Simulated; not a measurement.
# Rh3Au: one candidate structure, part 2 of 3

Aim: relax Rh3Au from this start, Li3N type (P6/mmm, No. 191), and see where it ends.

DFT PBE, scalar-relativistic, plane waves, PAW. The steps go on from the part before.

## 3. Rough relaxation on the coarse mesh

Input file input.yaml:

```yaml
crystal:
  lattice:
    - [4.0243014394, 0.0, 0.0]
    - [-2.0121507197, 3.4851472791, 0.0]
    - [0.0, 0.0, 4.2472325632]
  atoms:
    - { symbol: Rh, position: [0.0, 0.0, 0.5] }
    - { symbol: Rh, position: [0.3333333333, 0.6666666667, 0.0] }
    - { symbol: Rh, position: [0.6666666667, 0.3333333333, 0.0] }
    - { symbol: Au, position: [0.0, 0.0, 0.0] }
basis:
  ecutwfc: 420
kpoints:
  mp_grid: { grid: [6, 6, 4] }
hamiltonian:
  xc: pbe
scf:
  occupations: { method: gaussian, width: 0.1 }
  lower_state_search: "off"
output:
  forces: true
  stress: true
  eigenvalues: true
relax:
  adjacent_minimum: "off"
  f_tol: 0.04
  max_steps: 70
  cell: { stress_tol: 0.4 }
```

The run is started by

```
> dft run input.yaml --threads 1 --pin off --max-ram 2560MiB --backend cpu --events-out ev --progress --plain --runs-dir out
```

The log of the run:

```text
Warning: RAYON_NUM_THREADS=1 ignored (pool sized by the plan → 1); use --threads N
Engine: dft, aarch64-unknown-linux-gnu
Pseudopotentials: kind: paw
Pseudopotential: Rh, paw, valence charge 17, recommended cutoff 420 eV (normal), Rh.paw
Pseudopotential: Au, paw, valence charge 19, recommended cutoff 420 eV (normal), Au.paw
Functional definition: PBE
  parameter kappa = 0.804
  parameter beta = 0.06672455060314922
  exchange = pbe_x(kappa = kappa, mu = beta*pi^2/3)
  correlation = pbe_c(beta = beta)
Crystal: 4 atoms, lattice volume = 59.569 Å³
Basis set: ecut = 420 eV, 1167 PW (Γ), exchange–correlation on 54×54×60 points (8 copies of the dense FFT grid, shifted against one another)
Bands: 42, of which v1, the nominal top of the filled ones, is band 35 counted from 1 (34 counted from 0)
Symmetry: 24 space group operations
Space group: P6/mmm (ITA 191), of the structure as read, at distance tolerance 3.9e-5 Å
k-points: 21 of 144
Non-local potential: Rh, projectors of the file, l = 0: 3, l = 1: 2, l = 2: 2, l = 3: 1
Non-local potential: Au, projectors of the file, l = 0: 3, l = 1: 2, l = 2: 2, l = 3: 1
PAW form: soft (Blöchl's): semilocal exchange-correlation on the pseudo side does not see the compensation charge
PAW one-centre angular grid: Rh, 590 points (default); XC on 64 Gauss nodes
PAW one-centre angular grid: Au, 590 points (default); XC on 64 Gauss nodes
Initial density: superposition of atomic densities (neutral atoms: chi_scale 0, normalization atom), corrected by the library's trained network
Initial wavefunctions: pseudopotential atomic-orbital guess
Functional: x = pbe(κ = 0.804, μ = 0.2195149727645171), c = pbe(β = 0.06672455060314922)
SCF iter   1: F=—  HF=-32345.028658 eV  |F-HF|=—  |Δ(HF+E_count)|=         —  Δρ=6.76e-2  dr2=5.27e0  ethr=1.77e-3  ⟨swp⟩=6.1  Hψ=3330  notcnv=0  defer=1
preconditioner: auto → Kerker (q_TF=auto, 2.803 Å⁻¹)  [metal: Δε(μ)=0.023 eV  Ē_g=8.519 eV  σ=0.100 eV  W_gap=0.13  n_scr=20 (ndim 8)  ℏωp=29.7 eV  f_vac=0.009  D(μ)=3.59/eV (n_scr^D=28)]
SCF iter   2: F=—  HF=-32344.706147 eV  |F-HF|=—  |Δ(HF+E_count)|=   3.23e-1  Δρ=1.54e-2  dr2=1.45e-1  ethr=1.77e-3  ⟨swp⟩=2.0  Hψ=1152  notcnv=0  defer=25
SCF iter   3: F=—  HF=-32344.690272 eV  |F-HF|=—  |Δ(HF+E_count)|=   1.59e-2  Δρ=7.97e-3  dr2=4.09e-2  ethr=2.06e-4  ⟨swp⟩=1.0  Hψ=857  notcnv=0  defer=25
SCF iter   4: F=—  HF=-32344.683539 eV  |F-HF|=—  |Δ(HF+E_count)|=   6.73e-3  Δρ=2.28e-3  dr2=5.38e-3  ethr=5.84e-5  ⟨swp⟩=2.1  Hψ=1440  notcnv=0  defer=25
SCF iter   5: F=—  HF=-32344.683551 eV  |F-HF|=—  |Δ(HF+E_count)|=   1.19e-5  Δρ=3.65e-3  dr2=1.05e-2  ethr=7.69e-6  ⟨swp⟩=1.1  Hψ=859  notcnv=0  defer=25
SCF iter   6: F=—  HF=-32344.683293 eV  |F-HF|=—  |Δ(HF+E_count)|=   2.57e-4  Δρ=1.88e-3  dr2=2.94e-3  ethr=7.69e-6  ⟨swp⟩=1.0  Hψ=857  notcnv=0  defer=25
SCF iter   7: F=—  HF=-32344.683248 eV  |F-HF|=—  |Δ(HF+E_count)|=   4.51e-5  Δρ=1.39e-3  dr2=1.62e-3  ethr=4.20e-6  ⟨swp⟩=1.0  Hψ=857  notcnv=0  defer=25
SCF iter   8: F=—  HF=-32344.683204 eV  |F-HF|=—  |Δ(HF+E_count)|=   4.41e-5  Δρ=6.94e-4  dr2=4.12e-4  ethr=2.31e-6  ⟨swp⟩=1.0  Hψ=857  notcnv=0  defer=25
SCF iter   9: F=—  HF=-32344.683193 eV  |F-HF|=—  |Δ(HF+E_count)|=   1.15e-5  Δρ=1.79e-4  dr2=2.69e-5  ethr=5.89e-7  ⟨swp⟩=1.1  Hψ=861  notcnv=0  defer=25
SCF iter  10: F=—  HF=-32344.683181 eV  |F-HF|=—  |Δ(HF+E_count)|=   1.16e-5  Δρ=2.10e-5  dr2=3.89e-7  ethr=3.85e-8  ⟨swp⟩=1.8  Hψ=936  notcnv=0  defer=25
SCF iter  11: F=-32344.683181 eV  HF=-32344.683181 eV  |F-HF|=4.17e-9  |Δ(HF+E_count)|=   5.60e-8  Δρ=5.76e-6  dr2=9.29e-9  ethr=1.43e-10  ⟨swp⟩=9.5  Hψ=3549  notcnv=0
SCF 1 converged in 11 iterations: F = -32344.683181 eV  dr2 = 9.29e-9
relax step   1: F+E_penalty+E_count = -32344.68318105 eV  Δ(F+E_penalty+E_count) = +0.000e0 eV  max|allowed force component| = 5.089e-17 eV/Å  Δτ_max = 0.0000 Å  P = +119.032 GPa  Ω = 59.569 Å³  (11 SCF iters, dr2 threshold 1.00e-7 eV, accepted)
Crystal: 4 atoms, lattice volume = 68.401 Å³
Basis set: ecut = 420 eV, 1353 PW (Γ), exchange–correlation on 54×54×60 points (8 copies of the dense FFT grid, shifted against one another)
Initial density: handed on by an earlier stage of this run
Initial wavefunctions: those handed on with the density
SCF iter   1: F=—  HF=-32349.477996 eV  |F-HF|=—  |Δ(HF+E_count)|=         —  Δρ=5.24e-2  dr2=3.01e0  ethr=3.10e-3  ⟨swp⟩=5.9  Hψ=3426  notcnv=0
preconditioner: auto → LDOS  [metal: Δε(μ)=0.007 eV  Ē_g=7.394 eV  σ=0.100 eV  W_gap=0.04  n_scr=20 (ndim 8)  ℏωp=27.7 eV  f_vac=0.049  D(μ)=14.90/eV (n_scr^D=290)  β→1.0]
SCF iter   2: F=—  HF=-32349.346972 eV  |F-HF|=—  |Δ(HF+E_count)|=   1.31e-1  Δρ=4.31e-2  dr2=5.23e-1  ethr=3.10e-3  ⟨swp⟩=2.0  Hψ=1129  notcnv=0  defer=27
SCF iter   3: F=—  HF=-32349.301825 eV  |F-HF|=—  |Δ(HF+E_count)|=   4.51e-2  Δρ=1.36e-2  dr2=1.35e-1  ethr=7.48e-4  ⟨swp⟩=2.0  Hψ=922  notcnv=0  defer=27
SCF iter   4: F=—  HF=-32349.294742 eV  |F-HF|=—  |Δ(HF+E_count)|=   7.08e-3  Δρ=1.21e-2  dr2=1.42e-1  ethr=1.92e-4  ⟨swp⟩=1.2  Hψ=955  notcnv=0  defer=24
SCF iter   5: F=—  HF=-32349.291607 eV  |F-HF|=—  |Δ(HF+E_count)|=   3.13e-3  Δρ=8.99e-3  dr2=7.00e-2  ethr=1.92e-4  ⟨swp⟩=1.0  Hψ=916  notcnv=0  defer=24
SCF iter   6: F=—  HF=-32349.285297 eV  |F-HF|=—  |Δ(HF+E_count)|=   6.31e-3  Δρ=5.31e-3  dr2=2.47e-2  ethr=1.00e-4  ⟨swp⟩=1.0  Hψ=865  notcnv=0  defer=24
SCF iter   7: F=—  HF=-32349.283253 eV  |F-HF|=—  |Δ(HF+E_count)|=   2.04e-3  Δρ=2.71e-3  dr2=7.24e-3  ethr=3.53e-5  ⟨swp⟩=1.0  Hψ=885  notcnv=0  defer=24
SCF iter   8: F=—  HF=-32349.282941 eV  |F-HF|=—  |Δ(HF+E_count)|=   3.12e-4  Δρ=5.18e-4  dr2=2.82e-4  ethr=1.03e-5  ⟨swp⟩=1.0  Hψ=855  notcnv=0  defer=24
SCF iter   9: F=—  HF=-32349.282915 eV  |F-HF|=—  |Δ(HF+E_count)|=   2.63e-5  Δρ=5.65e-5  dr2=2.15e-6  ethr=4.03e-7  ⟨swp⟩=1.5  Hψ=897  notcnv=0  defer=24
SCF iter  10: F=-32349.282915 eV  HF=-32349.282915 eV  |F-HF|=9.02e-8  |Δ(HF+E_count)|=   1.70e-7  Δρ=1.45e-5  dr2=1.49e-7  ethr=5.71e-10  ⟨swp⟩=9.6  Hψ=3716  notcnv=0
SCF 2 converged in 10 iterations: F = -32349.282915 eV  dr2 = 1.49e-7
relax step   2: F+E_penalty+E_count = -32349.28291485 eV  Δ(F+E_penalty+E_count) = -4.600e0 eV  max|allowed force component| = 1.908e-17 eV/Å  Δτ_max = 0.0000 Å  P = +55.115 GPa  Ω = 68.401 Å³  energy of the carried Pulay correction = -8.696e-3 eV  (10 SCF iters, dr2 threshold 4.00e-7 eV, accepted)
Crystal: 4 atoms, lattice volume = 76.749 Å³
Basis set: ecut = 420 eV, 1545 PW (Γ), exchange–correlation on 54×54×60 points (8 copies of the dense FFT grid, shifted against one another)
iter 1 solved again at ethr=2.32e-3 eV; its pass at ethr=3.10e-3 eV (dr2=1.62e0 eV) is discarded
SCF iter   1: F=—  HF=-32351.347557 eV  |F-HF|=—  |Δ(HF+E_count)|=         —  Δρ=3.74e-2  dr2=1.62e0  ethr=2.32e-3  ⟨swp⟩=1.0  Hψ=3782  notcnv=0
preconditioner: auto → LDOS  [metal: Δε(μ)=0.006 eV  Ē_g=6.594 eV  σ=0.100 eV  W_gap=0.03  n_scr=20 (ndim 8)  ℏωp=26.1 eV  f_vac=0.077  D(μ)=17.04/eV (n_scr^D=338)  β→1.0]
SCF iter   2: F=—  HF=-32351.297068 eV  |F-HF|=—  |Δ(HF+E_count)|=   5.05e-2  Δρ=4.17e-2  dr2=6.60e-1  ethr=2.32e-3  ⟨swp⟩=2.0  Hψ=992  notcnv=0
SCF iter   3: F=—  HF=-32351.248379 eV  |F-HF|=—  |Δ(HF+E_count)|=   4.87e-2  Δρ=1.50e-2  dr2=1.13e-1  ethr=9.43e-4  ⟨swp⟩=2.0  Hψ=1077  notcnv=0  defer=7
SCF iter   4: F=—  HF=-32351.238378 eV  |F-HF|=—  |Δ(HF+E_count)|=   1.00e-2  Δρ=1.18e-2  dr2=1.92e-1  ethr=1.62e-4  ⟨swp⟩=1.6  Hψ=870  notcnv=0  defer=7
SCF iter   5: F=—  HF=-32351.236604 eV  |F-HF|=—  |Δ(HF+E_count)|=   1.77e-3  Δρ=7.79e-3  dr2=7.50e-2  ethr=1.62e-4  ⟨swp⟩=1.0  Hψ=857  notcnv=0  defer=7
SCF iter   6: F=—  HF=-32351.230180 eV  |F-HF|=—  |Δ(HF+E_count)|=   6.42e-3  Δρ=2.35e-3  dr2=4.30e-3  ethr=1.07e-4  ⟨swp⟩=1.2  Hψ=861  notcnv=0  defer=7
SCF iter   7: F=—  HF=-32351.229605 eV  |F-HF|=—  |Δ(HF+E_count)|=   5.74e-4  Δρ=1.54e-3  dr2=3.35e-3  ethr=6.14e-6  ⟨swp⟩=2.0  Hψ=1208  notcnv=0  defer=8
SCF iter   8: F=—  HF=-32351.229553 eV  |F-HF|=—  |Δ(HF+E_count)|=   5.23e-5  Δρ=1.48e-4  dr2=2.78e-5  ethr=4.78e-6  ⟨swp⟩=1.0  Hψ=905  notcnv=0  defer=13
SCF iter   9: F=—  HF=-32351.229472 eV  |F-HF|=—  |Δ(HF+E_count)|=   8.10e-5  Δρ=2.48e-5  dr2=3.17e-7  ethr=5.71e-10  ⟨swp⟩=8.0  Hψ=3944  notcnv=0
SCF iter  10: F=-32351.229472 eV  HF=-32351.229472 eV  |F-HF|=7.44e-9  |Δ(HF+E_count)|=   4.91e-8  Δρ=6.05e-6  dr2=2.53e-8  ethr=4.52e-10  ⟨swp⟩=3.0  Hψ=3156  notcnv=0
SCF 3 converged in 10 iterations: F = -32351.229472 eV  dr2 = 2.53e-8
relax step   3: F+E_penalty+E_count = -32351.22947216 eV  Δ(F+E_penalty+E_count) = -1.947e0 eV  max|allowed force component| = 3.585e-17 eV/Å  Δτ_max = 0.0000 Å  P = +22.507 GPa  Ω = 76.749 Å³  energy of the carried Pulay correction = -1.586e-2 eV  (10 SCF iters, dr2 threshold 4.00e-7 eV, accepted)
[... 15 lines left out ...]
relax step   4: F+E_penalty+E_count = -32351.86500498 eV  Δ(F+E_penalty+E_count) = -6.355e-1 eV  max|allowed force component| = 9.830e-18 eV/Å  Δτ_max = 0.0000 Å  P = +2.851 GPa  Ω = 85.148 Å³  energy of the carried Pulay correction = -2.223e-2 eV  (10 SCF iters, dr2 threshold 4.00e-7 eV, accepted)
[... 13 lines left out ...]
relax step   5: F+E_penalty+E_count = -32351.87870940 eV  Δ(F+E_penalty+E_count) = -1.370e-2 eV  max|allowed force component| = 2.429e-17 eV/Å  Δτ_max = 0.0000 Å  P = +0.116 GPa  Ω = 86.757 Å³  energy of the carried Pulay correction = -2.334e-2 eV  (8 SCF iters, dr2 threshold 4.00e-7 eV, accepted)
[... 11 lines left out ...]
relax step   6: F+E_penalty+E_count = -32351.88085913 eV  Δ(F+E_penalty+E_count) = -2.150e-3 eV  max|allowed force component| = 2.544e-17 eV/Å  Δτ_max = 0.0000 Å  P = -0.079 GPa  Ω = 86.794 Å³  energy of the carried Pulay correction = -2.338e-2 eV  (7 SCF iters, dr2 threshold 4.00e-7 eV, accepted)
[... 15 lines left out ...]
relax step   7: F+E_penalty+E_count = -32352.03816411 eV  Δ(F+E_penalty+E_count) = -1.573e-1 eV  max|allowed force component| = 1.966e-17 eV/Å  Δτ_max = 0.0000 Å  P = +3.181 GPa  Ω = 86.794 Å³  stress off target by 4.71e0 GPa  SCF on the basis re-selected at this cell (its energy is not comparable with the rows above)  (10 SCF iters)
[... 14 lines left out ...]
relax step   8: F+E_penalty+E_count = -32352.06632696 eV  Δ(F+E_penalty+E_count) = -2.816e-2 eV  max|allowed force component| = 9.252e-18 eV/Å  Δτ_max = 0.0000 Å  P = +0.906 GPa  Ω = 88.690 Å³  energy of the carried Pulay correction = -9.196e-4 eV  (8 SCF iters, dr2 threshold 4.00e-7 eV, accepted)
[... 13 lines left out ...]
relax step   9: F+E_penalty+E_count = -32352.06928456 eV  Δ(F+E_penalty+E_count) = -2.958e-3 eV  max|allowed force component| = 3.701e-17 eV/Å  Δτ_max = 0.0000 Å  P = +0.058 GPa  Ω = 89.504 Å³  energy of the carried Pulay correction = -1.359e-3 eV  (8 SCF iters, dr2 threshold 4.00e-7 eV, accepted)
iter 1 solved again at ethr=1.75e-7 eV; its pass at ethr=3.10e-3 eV (dr2=1.22e-4 eV) is discarded
SCF iter   1: F=—  HF=-32352.068230 eV  |F-HF|=—  |Δ(HF+E_count)|=         —  Δρ=3.83e-4  dr2=4.65e-6  ethr=1.75e-7  ⟨swp⟩=3.6  Hψ=5279  notcnv=0
preconditioner: auto → LDOS  [metal: Δε(μ)=0.003 eV  Ē_g=5.696 eV  σ=0.100 eV  W_gap=0.02  n_scr=22 (ndim 8)  ℏωp=24.2 eV  f_vac=0.119  D(μ)=20.24/eV (n_scr^D=388)  β→1.0]
SCF iter   2: F=—  HF=-32352.070413 eV  |F-HF|=—  |Δ(HF+E_count)|=   2.18e-3  Δρ=6.89e-5  dr2=2.14e-6  ethr=6.65e-9  ⟨swp⟩=2.5  Hψ=1585  notcnv=0
SCF iter   3: F=—  HF=-32352.070411 eV  |F-HF|=—  |Δ(HF+E_count)|=   2.00e-6  Δρ=6.33e-5  dr2=1.18e-6  ethr=3.05e-9  ⟨swp⟩=2.1  Hψ=1382  notcnv=0
SCF iter   4: F=—  HF=-32352.070413 eV  |F-HF|=—  |Δ(HF+E_count)|=   1.53e-6  Δρ=1.46e-5  dr2=9.09e-8  ethr=1.69e-9  ⟨swp⟩=1.0  Hψ=882  notcnv=0
SCF iter   5: F=—  HF=-32352.070413 eV  |F-HF|=—  |Δ(HF+E_count)|=   2.73e-7  Δρ=4.90e-6  dr2=1.57e-8  ethr=1.30e-10  ⟨swp⟩=1.7  Hψ=933  notcnv=0
SCF iter   6: F=—  HF=-32352.070413 eV  |F-HF|=—  |Δ(HF+E_count)|=   5.03e-9  Δρ=1.93e-6  dr2=6.47e-9  ethr=2.25e-11  ⟨swp⟩=2.0  Hψ=1025  notcnv=0
SCF iter   7: F=-32352.070413 eV  HF=-32352.070413 eV  |F-HF|=1.49e-9  |Δ(HF+E_count)|=  1.86e-10  Δρ=1.06e-6  dr2=1.72e-9  ethr=3.66e-12  ⟨swp⟩=3.0  Hψ=2838  notcnv=0
SCF 10 converged in 7 iterations: F = -32352.070413 eV  dr2 = 1.72e-9
relax step  10: F+E_penalty+E_count = -32352.07041313 eV  Δ(F+E_penalty+E_count) = -1.129e-3 eV  max|allowed force component| = 2.776e-17 eV/Å  Δτ_max = 0.0000 Å  P = +0.028 GPa  Ω = 89.504 Å³  stress off target by 1.33e-1 GPa  SCF on the basis re-selected at this cell (its energy is not comparable with the rows above)  (7 SCF iters)
basis re-selected at this cell: Δ(F+E_penalty+E_count) = -1.129e-3 eV, ΔP = -0.030 GPa vs the last step (what re-selecting the basis moved, of the pressure what is left beyond the Pulay correction that the steps carried, after the strain that the cell walked since its last selection, with what the two solves' SCF thresholds leave and, on support functions, any second-order correction that the steps lacked; it is no measure of the basis error at this ecutwfc). This SCF's stress stands 1.33e-1 GPa from its target on what of the cell is left free (relax.cell.stress_tol is 4.00e-1 GPa) and its largest allowed force component is 2.78e-17 eV/Å (relax.f_tol is 4.00e-2 eV/Å): within both
SCF converged after 7 iterations
Free energy (F): -32352.070413 eV
Harris-Foulkes:  -32352.070413 eV  (|F-HF|=1.49e-9)
Internal energy: -32351.969188 eV  (E = F + TS)
E sigma→0 (E₀):  -32352.019800 eV
Entropy (-TS):   -0.101225 eV (-25.306 meV/atom)
Fermi energy:    12.135966 eV
--- Per-component energies (eV) ---
  E_band       = -1089.784811
  E_kinetic    = 2321.626837
  E_local      = -10495.865031  (includes V_loc(G=0)·N_el)
  E_nonlocal   = 1146.921923
  E_hartree    = 4109.882461
  E_xc         = -886.998899
  E_vxc        = -1101.525162  (∫ρ·V_xc dr)
  E_paw        = -20471.015164  (= ΣΔE_a)
  E_vpaw       = -1180.711972  (= ΣTr[D̂ρ^β])
  E_aug_tail   = 0.004083  (compensation charges beyond the density's cutoff)
  E_ewald      = -8076.525399
  E_smearing   = -0.101225  (= −TS)
  E_closure    = -0.000000  (closes the sum)
  Σ components = -32352.070413   (vs F -32352.070413, Δ=0.00e0)
--- Forces (eV/Å), atoms counted from 1 ---
  atom   1  Rh     0.00000000     0.00000000     0.00000000
  atom   2  Rh    -0.00000000     0.00000000    -0.00000000
  atom   3  Rh    -0.00000000    -0.00000000     0.00000000
  atom   4  Au     0.00000000     0.00000000     0.00000000
  max |Σ_I F_I| component: 3.47e-18 eV/Å
--- Stress (GPa, compression-positive) ---
       -0.023981       0.000000       0.000000
        0.000000      -0.023981      -0.000000
        0.000000      -0.000000       0.132549
  P = ⅓ Tr σ = 0.0282 GPa (0.282 kbar)
--- Band table (eV; the first three rows and the last of 21) ---
  k-point 0: bands = ["-93.7110", "-65.8490", "-65.7690", "-65.0375", "-45.1548", "-45.1548", "-45.1127", "-34.0516", "-34.0516", "-33.7085", "-33.7085", "-33.4162", "-33.3382", "-33.3053", "-32.8024", "-32.8024", "5.1251", "6.1291", "7.2214", "7.2214", "7.4630", "7.4630", "9.4905", "9.4905", "9.7763", "9.9151", "9.9151", "10.0708", "10.0708", "11.6497", "11.6497", "11.8276", "12.0714", "12.0714", "12.1426", "12.1426", "12.6017", "13.4360", "17.9406", "18.9751", "18.9751", "19.4913"]
  k-point 1: bands = ["-93.7110", "-65.8490", "-65.7690", "-65.0376", "-45.1548", "-45.1548", "-45.1100", "-34.0516", "-34.0516", "-33.7085", "-33.7085", "-33.4158", "-33.3382", "-33.3137", "-32.8025", "-32.8025", "5.2230", "6.7119", "7.3943", "7.3943", "7.4751", "7.4751", "9.4044", "9.4044", "9.9116", "9.9116", "9.9818", "9.9818", "10.0333", "11.7464", "11.7464", "11.7482", "11.7482", "11.8161", "11.8779", "12.0006", "12.1364", "12.1364", "19.3048", "19.7358", "19.7358", "19.8629"]
  k-point 2: bands = ["-93.7110", "-65.8490", "-65.7690", "-65.0378", "-45.1547", "-45.1547", "-45.1073", "-34.0516", "-34.0516", "-33.7085", "-33.7085", "-33.4154", "-33.3382", "-33.3223", "-32.8026", "-32.8026", "5.2954", "7.4875", "7.4875", "7.6053", "7.6053", "7.7914", "9.2762", "9.2762", "9.8798", "9.8798", "9.9294", "9.9294", "9.9933", "10.7394", "11.0310", "11.4540", "11.4540", "11.8342", "11.8342", "11.9296", "12.1302", "12.1302", "19.2814", "21.3540", "21.3540", "21.3846"]
  k-point 20: bands = ["-93.7110", "-65.8093", "-65.8093", "-65.0378", "-45.1537", "-45.1537", "-45.1072", "-34.0922", "-33.8791", "-33.8791", "-33.6719", "-33.3771", "-33.3771", "-33.3221", "-32.8030", "-32.8030", "6.2714", "6.2714", "6.4507", "7.3956", "7.3956", "8.0347", "8.9663", "10.1874", "10.1874", "10.7697", "10.7698", "10.9952", "10.9952", "11.2366", "11.2366", "11.6106", "11.6106", "11.7287", "11.7287", "12.1196", "12.5894", "13.4256", "13.4256", "14.1790", "15.9528", "15.9528"]
--- Relaxed structure (8 steps of the walk, 8 accepted, 2 SCFs on fresh bases) ---
  F+E_penalty+E_count = -32352.07041313 eV   max|allowed force component| = 2.776e-17 eV/Å   (the final SCF, on the basis selected at the relaxed cell)
  cell:  # Å, volume = 89.5037 Å³
    - [4.536098817297159, 1.607595330246619e-33, -2.30676610227807e-17]
    - [-2.2680494086485794, 3.9283768098558873, 1.153383051139035e-17]
    - [-2.434552245323582e-17, -2.792625528153643e-34, 5.022793370840148]
  atoms:
    - { symbol: Rh, position: [0.0, 9.426043194336231e-35, 0.49999999999999994] }
    - { symbol: Rh, position: [0.3333333333333333, 0.6666666666666667, 2.0633429867625347e-34] }
    - { symbol: Rh, position: [0.6666666666666667, 0.3333333333333333, -3.851859888774472e-34] }
    - { symbol: Au, position: [1.8898474652522949e-34, 8.907970591288744e-35, 7.418412301374843e-68] }
```

Run time: 49 s. Hardware: 1 thread of Arm Neoverse V1, shared host; peak memory 0.39 GiB.

Step by step:

```
step  energy from step 1 (eV/cell)  largest force component (eV/Å)  pressure (GPa)  volume (Å³)
   1                        0.0000                          0.0000          119.03        59.57
   2                       -4.5997                          0.0000           55.12        68.40
   3                       -6.5463                          0.0000           22.51        76.75
   4                       -7.1818                          0.0000            2.85        85.15
   5                       -7.1955                          0.0000            0.12        86.76
   6                       -7.1977                          0.0000           -0.08        86.79
   7                       -7.3550                          0.0000            3.18        86.79
   8                       -7.3831                          0.0000            0.91        88.69
   9                       -7.3861                          0.0000            0.06        89.50
  10                       -7.3872                          0.0000            0.03        89.50
```

Step 1 is the start. Steps 7, 10 each repeat the geometry before them on a plane-wave basis chosen anew, so the energy can jump there without any move.

|  | before | after | change |
| --- | --- | --- | --- |
| a (Å) | 4.024 | 4.536 | +12.7 % |
| b (Å) | 4.024 | 4.536 | +12.7 % |
| c (Å) | 4.247 | 5.023 | +18.3 % |
| volume (Å³/atom) | 14.89 | 22.38 | +50.3 % |
| shortest distance (Å) | 2.124 | 2.511 | +18.3 % |
| space group (0.01 Å) | P6/mmm | P6/mmm | same |

The run keeps the 24 symmetry operations of the start, so it could not have lowered the symmetry.

(Part 2 of 3 ends here.)
